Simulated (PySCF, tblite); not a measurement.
# C4H10BrFSi2: geometry, infrared bands and NMR shifts

Aim: predict the infrared bands and NMR shifts of C4H10BrFSi2 (`C=C(F)C[Si@@](C)([SiH3])Br`).

Computed with tblite 0.8.0 and PySCF 2.14.0, with density-fitted response routines of our own, on a single molecule in the gas phase. Atoms are numbered from 0 throughout.

### Step 1. The starting structure

18 atoms, charge 0, multiplicity 1; geometry from: force field or distance geometry start.

Bonds of the start (Å): C0–C1 1.34, C1–F2 1.37, C1–C3 1.50, C3–Si4 1.87, Si4–C5 1.85, Si4–Si6 2.31, Si4–Br7 2.23, C0–H8 1.09, C0–H9 1.08, C3–H10 1.09, C3–H11 1.10, C5–H12 1.10, C5–H13 1.10, C5–H14 1.08, Si6–H15 1.49, Si6–H16 1.48, Si6–H17 1.49.

### Step 2. Relaxing the molecule with GFN2-xTB

What the job is given:

```
{"job": {"kind": "relax", "xc": "GFN2-xTB", "basis": "xTB"}, "charge": 0, "multiplicity": 1}
C      2.735700     0.404300     0.459900
C      1.711200    -0.458000     0.351100
F      1.468700    -1.247800     1.437900
C      0.874300    -0.637300    -0.877200
Si    -0.946800    -0.278700    -0.628000
C     -1.743600    -1.368500     0.629800
Si    -1.201300     1.936600    -0.028500
Br    -1.958900    -0.632700    -2.581200
H      3.304100     0.469100     1.381900
H      3.005400     1.058000    -0.353900
H      1.258100    -0.028300    -1.690100
H      0.979000    -1.689300    -1.193600
H     -2.817300    -1.169800     0.726400
H     -1.292300    -1.218400     1.619700
H     -1.618300    -2.415800     0.376500
H     -2.646300     2.286800     0.082100
H     -0.548600     2.822400    -1.022800
H     -0.571700     2.173700     1.298500
```

On the command line:

```bash
$ OMP_NUM_THREADS=1 python probes_run.py task.json out
```

One launch serves the whole session: the jobs run in the order shown.

The log of the run:

```text
step      E/eV     max force
  0    -705.72346    1.690
  1    -705.81154    1.292
  2    -705.85866    0.452
  3    -705.87912    0.302
  4    -705.89221    0.218
  5    -705.90026    0.234
  6    -705.90884    0.197
  7    -705.91529    0.211
  8    -705.92120    0.202
  9    -705.92606    0.167
 10    -705.93053    0.161
 11    -705.93461    0.155
 12    -705.93782    0.148
 13    -705.93993    0.094
 14    -705.94145    0.077
 15    -705.94271    0.090
 16    -705.94378    0.079
 17    -705.94465    0.078
 18    -705.94537    0.067
 19    -705.94607    0.080
 20    -705.94678    0.078
 21    -705.94733    0.057
 22    -705.94769    0.046
 23    -705.94797    0.044
 24    -705.94826    0.047
 25    -705.94862    0.051
 26    -705.94904    0.062
 27    -705.94948    0.064
 28    -705.94991    0.071
 29    -705.95033    0.069
 30    -705.95069    0.051
 31    -705.95100    0.037
 32    -705.95128    0.047
 33    -705.95158    0.053
 34    -705.95192    0.049
 35    -705.95227    0.043
 36    -705.95258    0.043
 37    -705.95283    0.046
 38    -705.95306    0.058
 39    -705.95326    0.052
 40    -705.95343    0.030
 41    -705.95356    0.026
 42    -705.95367    0.026
 43    -705.95380    0.037
 44    -705.95393    0.035
 45    -705.95402    0.026
 46    -705.95409    0.024
 47    -705.95416    0.026
 48    -705.95427    0.041
 49    -705.95441    0.045
 50    -705.95453    0.032
 51    -705.95462    0.020
 52    -705.95467    0.019
 53    -705.95473    0.024
 54    -705.95481    0.030
 55    -705.95491    0.033
 56    -705.95503    0.029
 57    -705.95519    0.030
 58    -705.95542    0.038
 59    -705.95574    0.049
 60    -705.95614    0.056
 61    -705.95656    0.045
 62    -705.95693    0.035
 63    -705.95720    0.035
 64    -705.95738    0.028
 65    -705.95753    0.030
 66    -705.95771    0.026
 67    -705.95789    0.032
 68    -705.95808    0.032
 69    -705.95830    0.040
 70    -705.95855    0.055
 71    -705.95881    0.050
 72    -705.95900    0.028
 73    -705.95911    0.023
 74    -705.95921    0.027
 75    -705.95934    0.042
 76    -705.95948    0.041
 77    -705.95958    0.020
 78    -705.95963    0.015
 79    -705.95966    0.016
 80    -705.95969    0.024
 81    -705.95973    0.021
 82    -705.95976    0.012
 83    -705.95978    0.015
 84    -705.95980    0.015
 85    -705.95983    0.021
 86    -705.95989    0.023
 87    -705.95994    0.015
 88    -705.95998    0.018
 89    -705.96002    0.018
 90    -705.96008    0.017
 91    -705.96015    0.021
 92    -705.96023    0.022
 93    -705.96029    0.018
 94    -705.96033    0.014
 95    -705.96035    0.010
```

Along the way: (not every step is listed)

```csv
step,energy from step 0 (eV),largest force (eV/Å)
0,0.0000,1.6898
1,-0.0881,1.2923
2,-0.1352,0.4522
3,-0.1557,0.3019
4,-0.1687,0.2182
5,-0.1768,0.2339
6,-0.1854,0.1968
7,-0.1918,0.2110
8,-0.1977,0.2015
16,-0.2203,0.0789
24,-0.2248,0.0470
32,-0.2278,0.0469
40,-0.2300,0.0303
48,-0.2308,0.0409
56,-0.2316,0.0287
64,-0.2339,0.0283
72,-0.2355,0.0277
80,-0.2362,0.0239
88,-0.2365,0.0182
90,-0.2366,0.0169
91,-0.2367,0.0209
92,-0.2368,0.0220
93,-0.2368,0.0184
94,-0.2369,0.0142
95,-0.2369,0.0097
```

Close pairs (by a distance rule), those that changed most:

```
   bond  before (Å)  after (Å)  change (Å)
 Si4–C5       1.845      1.903      +0.057
 C3–Si4       1.873      1.929      +0.056
Si4–Br7       2.228      2.274      +0.046
Si6–H15       1.491      1.463      -0.028
Si6–H17       1.488      1.463      -0.025
  C0–C1       1.344      1.320      -0.023
Si6–H16       1.483      1.464      -0.019
  C1–C3       1.497      1.478      -0.019
```

The final coordinates are the input of the step that follows.

### Step 3. Harmonic vibrations with GFN2-xTB

What the job is given:

```
{"job": {"kind": "ir", "xc": "GFN2-xTB", "basis": "xTB"}, "charge": 0, "multiplicity": 1}
C      2.609817     0.573431     0.405263
C      1.717568    -0.395470     0.316048
F      1.433184    -1.128793     1.427646
C      0.885697    -0.781940    -0.843326
Si    -0.937944    -0.222886    -0.556439
C     -1.782444    -1.486002     0.588643
Si    -1.074906     2.018790     0.046649
Br    -1.877577    -0.591178    -2.593925
H      3.129494     0.769816     1.325207
H      2.854304     1.177057    -0.447414
H      1.290772    -0.328392    -1.746416
H      0.920862    -1.866859    -0.963870
H     -2.825940    -1.229979     0.756561
H     -1.288668    -1.519429     1.555993
H     -1.755342    -2.490201     0.168631
H     -2.474543     2.432181     0.153357
H     -0.414037     2.869695    -0.944605
H     -0.419056     2.206477     1.340339
```

The log of the run:

```text
mode    cm-1     km/mol
  1      20.2      2.94
  2      32.0      0.15
  3      57.6      2.08
  4      73.4      3.06
  5      82.4      4.59
  6     125.8      8.99
  7     127.6      2.03
  8     134.5      2.20
  9     165.4     11.36
 10     170.1     17.57
 11     319.5     17.56
 12     367.7      4.32
 13     433.8     27.49
 14     438.1     21.42
 15     442.5      4.26
 16     470.4      8.86
 17     532.0      5.95
 18     684.1     61.05
 19     715.1      2.41
 20     742.8     17.83
 21     766.0    713.78
 22     775.8      4.88
 23     789.7    140.45
 24     791.5    131.67
 25     819.0     77.00
 26     827.7     58.94
 27     858.8     24.96
 28     880.5     90.20
 29     938.7      6.50
 30    1088.0     22.96
 31    1199.6     83.67
 32    1226.4    114.50
 33    1372.8     21.28
 34    1379.1      6.62
 35    1441.6      6.69
 36    1466.4      3.42
 37    1471.9      0.72
 38    1724.5    125.05
 39    2253.9    135.14
 40    2261.8    263.96
 41    2268.0    358.51
 42    2963.8     22.93
 43    3007.7     26.91
 44    3009.6     15.65
 45    3026.2     16.60
 46    3037.4      7.17
 47    3135.6      0.67
 48    3174.2     17.94
```

The strongest bands and the atoms that carry them (share of the mass-weighted mode):

```
cm⁻¹  km/mol                         atoms
 766   713.8  H15 29 %, H16 28 %, H17 26 %
 790   140.4            H17 31 %, H16 28 %
 792   131.7  H15 44 %, H16 29 %, H17 13 %
1226   114.5             C1 57 %, H10 13 %
1724   125.0              C1 56 %, C0 38 %
2254   135.1                      H16 86 %
2262   264.0            H15 73 %, H17 14 %
2268   358.5            H17 78 %, H15 17 %
```

### Step 4. Nuclear shieldings: PBE0/pcSseg-1

Same as in step 3 but for these lines:

```diff
@@ -1,2 +1,2 @@
-{"job": {"kind": "ir", "xc": "GFN2-xTB", "basis": "xTB"}, "charge": 0, "multiplicity": 1}
+{"job": {"kind": "nmr", "xc": "PBE0", "basis": "pcSseg-1"}, "charge": 0, "multiplicity": 1}
 C      2.609817     0.573431     0.405263
```

Method: GIAO PBE0/pcSseg-1 NMR shielding, non-relativistic, gas phase.

The log of the run:

```text
coarse grid: 70896 points
cycle   1  E = -3410.2319164383  dE = -6.027e-01  |g| = 8.948e-01  |ddm| = 3.895e+00
cycle   2  E = -3410.1971309144  dE =  3.479e-02  |g| = 8.079e-01  |ddm| = 1.054e+00
cycle   3  E = -3410.3079020843  dE = -1.108e-01  |g| = 2.258e-01  |ddm| = 7.385e-01
cycle   4  E = -3410.3175598428  dE = -9.658e-03  |g| = 6.526e-02  |ddm| = 2.011e-01
cycle   5  E = -3410.3185116939  dE = -9.519e-04  |g| = 1.486e-02  |ddm| = 6.645e-02
cycle   6  E = -3410.3185590254  dE = -4.733e-05  |g| = 4.566e-03  |ddm| = 1.648e-02
cycle   7  E = -3410.3185633939  dE = -4.369e-06  |g| = 1.057e-03  |ddm| = 4.594e-03
final grid: 147088 points
cycle   8  E = -3410.3185145949  dE =  9.463e-08  |g| = 1.492e-03  |ddm| = 3.381e-03
cycle   9  E = -3410.3185141371  dE =  4.578e-07  |g| = 2.217e-03  |ddm| = 2.939e-03
cycle  10  E = -3410.3185150167  dE = -8.797e-07  |g| = 1.522e-04  |ddm| = 1.725e-03
cycle  11  E = -3410.3185150222  dE = -5.467e-09  |g| = 2.408e-05  |ddm| = 1.662e-04
cycle  12  E = -3410.3185150223  dE = -1.046e-10  |g| = 9.125e-06  |ddm| = 2.603e-05
converged SCF energy = -3410.3185150223

GIAO shielding tensors (ppm)
atom      isotropic    diamagn.    paramagn.     s11        s22        s33       span
  0 C       92.368     258.193    -165.825     -5.169    124.962    157.312    162.481
  1 C       11.335     254.311    -242.976    -97.194     61.846     69.352    166.546
  2 F      257.724     478.632    -220.908    152.590    283.158    337.423    184.833
  3 C      152.199     255.964    -103.765    131.231    146.543    178.823     47.592
  4 Si     314.287     879.003    -564.717    282.464    317.695    342.701     60.236
  5 C      177.748     254.362     -76.615    165.792    176.679    190.773     24.980
  6 Si     462.011     880.770    -418.760    449.622    465.922    470.488     20.866
  7 Br    2617.986    3125.731    -507.744   2447.358   2585.057   2821.544    374.186
  8 H       27.009      30.189      -3.180     23.601     25.351     32.074      8.473
  9 H       27.300      32.297      -4.997     24.322     25.850     31.726      7.404
 10 H       29.423      32.669      -3.245     25.048     30.266     32.957      7.909
 11 H       29.252      31.037      -1.785     25.685     29.066     33.006      7.321
 12 H       30.870      29.708       1.162     26.675     28.391     37.544     10.869
 13 H       30.928      32.239      -1.311     25.785     28.938     38.061     12.276
 14 H       30.757      30.162       0.594     26.760     28.830     36.680      9.920
 15 H       28.257      28.997      -0.740     24.746     26.182     33.844      9.098
 16 H       28.200      29.655      -1.455     25.073     26.105     33.422      8.349
 17 H       28.017      30.106      -2.089     23.941     26.819     33.290      9.349
```

Wall time 95 s (1 thread of Arm Neoverse N1, shared host); peak memory 0.94 GiB.

Shifts follow as δ = σ(reference) − σ, with reference shieldings (ppm) from runs at the same level and on the same kind of geometry: ¹H TMS 31.72, ¹³C TMS 186.9, ²⁹Si TMS 349.2, ¹⁹F CFCl3 170.9, ⁷⁹Br HBr 2622. The references are single molecules in the gas phase, so shifts against H2O, NH3, PH3, H3PO4 or CFCl3 are not on the usual liquid scales and can be off by tens of ppm. Atoms listed in one row are averaged.

```
        atoms                                  environment  σ (ppm)  δ (ppm)  δ scaled to CDCl3
           C1              fully substituted alkene carbon     11.3    175.6              169.5
           C0                         terminal =CH2 carbon     92.4     94.6               90.4
           C3                 allylic sp3 CH2 bonded to Si    152.2     34.7               32.0
           C5                   methyl carbon bonded to Si    177.7      9.2                7.0
           H8           hydrogen on a terminal =CH2 carbon    27.01     4.71               4.54
           H9           hydrogen on a terminal =CH2 carbon    27.30     4.42               4.27
H15, H16, H17           hydrogen on a silicon bonded to Si    28.16     3.56                  –
          H11  hydrogen on an allylic sp3 CH2 bonded to Si    29.25     2.46               2.43
          H10  hydrogen on an allylic sp3 CH2 bonded to Si    29.42     2.29               2.27
H12, H13, H14     hydrogen on a methyl carbon bonded to Si    30.85     0.87               0.92
           F2                             vinylic fluorine    257.7    -86.8                  –
          Si4                silicon bonded to 2 C, Br, Si    314.3     34.9                  –
          Si6                    silicon bonded to Si, 3 H    462.0   -112.9                  –
          Br7                         bromine bonded to Si     2618        4                  –
```

The scaled column applies a straight-line fit of computed shieldings to shifts measured in CDCl3, with any fitted terms for Cl, Br or S neighbours, and one for carbons that bear F (root-mean-square error 0.16 ppm for H, 1.9 ppm for C).

Charges from the same density, by scheme (e):

| atoms | Mulliken | IAO | Hirshfeld | ESP fit |
| --- | --- | --- | --- | --- |
| C0 | -0.20 | -0.40 | -0.14 | -0.77 |
| C1 | 0.11 | 0.30 | 0.09 | 0.49 |
| F2 | -0.29 | -0.29 | -0.08 | -0.19 |
| C3 | -0.47 | -0.55 | -0.17 | -0.61 |
| Si4 | 0.67 | 0.74 | 0.30 | 0.39 |
| C5 | -0.59 | -0.70 | -0.21 | -0.65 |
| Si6 | 0.26 | 0.29 | 0.21 | 0.15 |
| Br7 | -0.40 | -0.29 | -0.14 | -0.20 |

Mayer bond orders: C0–C1 1.91, C1–F2 0.92, C1–C3 1.04, C3–Si4 0.85, Si4–C5 0.98, Si4–Si6 0.90, Si4–Br7 0.86.

### Step 5. What came out

| quantity | value |
| --- | --- |
| strongest single infrared mode (GFN2-xTB) | 766 cm⁻¹, 714 km/mol |
| zero-point energy (GFN2-xTB) | 77.3 kcal/mol |
| ¹³C shifts against TMS (PBE0/pcSseg-1) | 175.6, 94.6, 34.7, 9.2 ppm |
| ¹H shifts against TMS (PBE0/pcSseg-1, means over atoms taken as alike) | 4.71, 4.42, 3.56, 2.46, 2.29, 0.87 ppm |
| ¹⁹F shifts against CFCl3 (PBE0/pcSseg-1) | -86.8 ppm |
| ²⁹Si shifts against TMS (PBE0/pcSseg-1) | 34.9, -112.9 ppm |
| ⁷⁹Br shifts against HBr (PBE0/pcSseg-1) | 4 ppm |

What this shows: Relaxing lowered the energy by 0.237 eV in 95 steps; the close pair that moved most is Si4–C5, from 1.845 to 1.903 Å. All 48 modes are real, so the xTB geometry is a minimum. The strongest single mode, at 766 cm⁻¹, has its largest shares on H15, H16 and H17 (the list is cut at 3 atoms). GFN2-xTB is a fitted tight-binding method: band positions and strengths are rough. Its intensities can rank the bands wrongly. At PBE0/pcSseg-1: Shielding is most anisotropic at Br7 (span 374 ppm, paramagnetic term -508 ppm). Spin-orbit coupling is left out, which matters for shieldings and couplings at and beside the heavy atoms.
